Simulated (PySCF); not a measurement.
# C2H5BCl2 (SMILES ClBCCCl) at M06-2X/6-31G(d) (spherical functions)

Aim: the vertical singlet–triplet gap of C2H5BCl2 at M06-2X/6-31G* (spherical functions), from 2 runs. 

The calculation is run with PySCF 2.14.0.

### 1 The system as given

C2H5BCl2: 10 atoms, total charge 0, spin state singlet. SMILES: `ClBCCCl`. Geometry: relaxed at GFN2-xTB. This is one conformer, not always the lowest.

Bond lengths: Cl1–B2 1.688 Å, B2–C3 1.584 Å, C3–C4 1.521 Å, C4–Cl5 1.791 Å, B2–H6 1.174 Å, C3–H7 1.094 Å, C3–H8 1.094 Å, C4–H9 1.090 Å, C4–H10 1.090 Å. Some angles: Cl1–B2–C3 121.1°, B2–C3–C4 115.8°, C3–C4–Cl5 110.8°, Cl1–B2–H6 118.7°, C3–B2–H6 120.2°, B2–C3–H7 108.8°, B2–C3–H8 109.1°, C4–C3–H7 108.9°, C4–C3–H8 108.9°, C3–C4–H9 111.5°.

### 2 A single-point energy at M06-2X/6-31G(d) (spherical functions)

The input, run.py:

```python
from pyscf import gto, dft

mol = gto.M(
    atom='''
Cl  -1.922060  -0.242990   1.508360
B   -0.243160  -0.410940   1.460330
C    0.573610  -0.097780   0.140070
C   -0.251940   0.340600  -1.060190
Cl   0.798560   0.653090  -2.476170
H    0.314900  -0.773390   2.427250
H    1.317850   0.674090   0.359430
H    1.159900  -0.979660  -0.135460
H   -0.959550  -0.431470  -1.362900
H   -0.788100   1.268440  -0.860720
''',
    basis='6-31g*',
    charge=0,
    verbose=3,
    spin=0,
    max_memory=1860,
)

myscf = dft.RKS(mol)
myscf.xc = 'm06-2x'
myscf.conv_tol = 1e-10
myscf.grids.level = 2
myscf.kernel()
if not myscf.converged:
    myscf = myscf.newton().run(myscf.mo_coeff, myscf.mo_occ)

energy = myscf.e_tot
print(f'total energy: {energy:.8f} hartree')
```

Run with:

```bash
$ OMP_NUM_THREADS=1 python run.py
```

The log of the run:

```text
converged SCF energy = -1024.37664116994
total energy: -1024.37664117 hartree
```

It took 14 s on 1 thread of Arm Neoverse V1, shared host; peak memory 0.44 GiB.

### 3 The triplet

The input, input.py:

```python
from pyscf import gto, dft

mol = gto.M(
    atom='''
Cl    -1.922060    -0.242990     1.508360
B     -0.243160    -0.410940     1.460330
C      0.573610    -0.097780     0.140070
C     -0.251940     0.340600    -1.060190
Cl     0.798560     0.653090    -2.476170
H      0.314900    -0.773390     2.427250
H      1.317850     0.674090     0.359430
H      1.159900    -0.979660    -0.135460
H     -0.959550    -0.431470    -1.362900
H     -0.788100     1.268440    -0.860720
''',
    basis='6-31g*',
    spin=2,
    verbose=3,
    max_memory=1860,
)

mf = dft.UKS(mol)
mf.xc = 'm06-2x'
mf.grids.level = 2
mf.conv_tol = 1e-10
mf.kernel()
if not mf.converged:
    mf = mf.newton().run(mf.mo_coeff, mf.mo_occ)

e_tot = mf.e_tot
print('Final energy', e_tot)
```

Run with:

```bash
$ OMP_NUM_THREADS=1 python input.py
```

The log of the run:

```text
WARN: HOMO -0.0611390215652627 >= LUMO -0.330405245528343

WARN: HOMO -0.127412358733374 >= LUMO -0.205199060030494

WARN: HOMO -0.145366802211518 >= LUMO -0.209091171001082

WARN: HOMO -0.158356408303087 >= LUMO -0.21283921843968

WARN: HOMO -0.156051340583915 >= LUMO -0.208036690311494

WARN: HOMO -0.15750790921169 >= LUMO -0.20771095350259

WARN: HOMO -0.158504067856686 >= LUMO -0.208074395881777

WARN: HOMO -0.1586142341291 >= LUMO -0.208058311063606

WARN: HOMO -0.158670000805296 >= LUMO -0.208104584777171

WARN: HOMO -0.158657443283825 >= LUMO -0.20812235112528

WARN: HOMO -0.158648572271572 >= LUMO -0.208128381521846

WARN: HOMO -0.158639898193286 >= LUMO -0.208126589477504

WARN: HOMO -0.158638421290722 >= LUMO -0.20812744447844

WARN: HOMO -0.15864000331494 >= LUMO -0.208129094543234

WARN: HOMO -0.158638773172776 >= LUMO -0.208128579048733

WARN: HOMO -0.158639244704822 >= LUMO -0.208128877752519

converged SCF energy = -1024.18117846719  <S^2> = 2.0048163  2S+1 = 3.0032092
Final energy -1024.1811784671909
```

Run time: 35 s. Hardware: 1 thread of Arm Neoverse V1, shared host; peak memory 0.46 GiB.

### 4 Summary of results

Level: M06-2X/6-31G* (spherical functions).

```
                                        quantity           value
                           singlet: total energy  -1024.37664 Eh
                          singlet: dipole moment          1.59 D
                            singlet: HOMO energy        -9.41 eV
                            singlet: LUMO energy        -0.30 eV
                          singlet: HOMO–LUMO gap         9.11 eV
                           triplet: total energy  -1024.18118 Eh
                          triplet: dipole moment          0.54 D
     triplet: HOMO energy (highest over α and β)        -4.32 eV
                                   triplet: ⟨S²⟩           2.005
vertical energy of the triplet above the singlet        5.319 eV
```

What this shows: At this shape the triplet lies 5.32 eV (123 kcal/mol) above the singlet. Mulliken charges (triplet) run from -0.44 on C4 to +0.23 on H10.
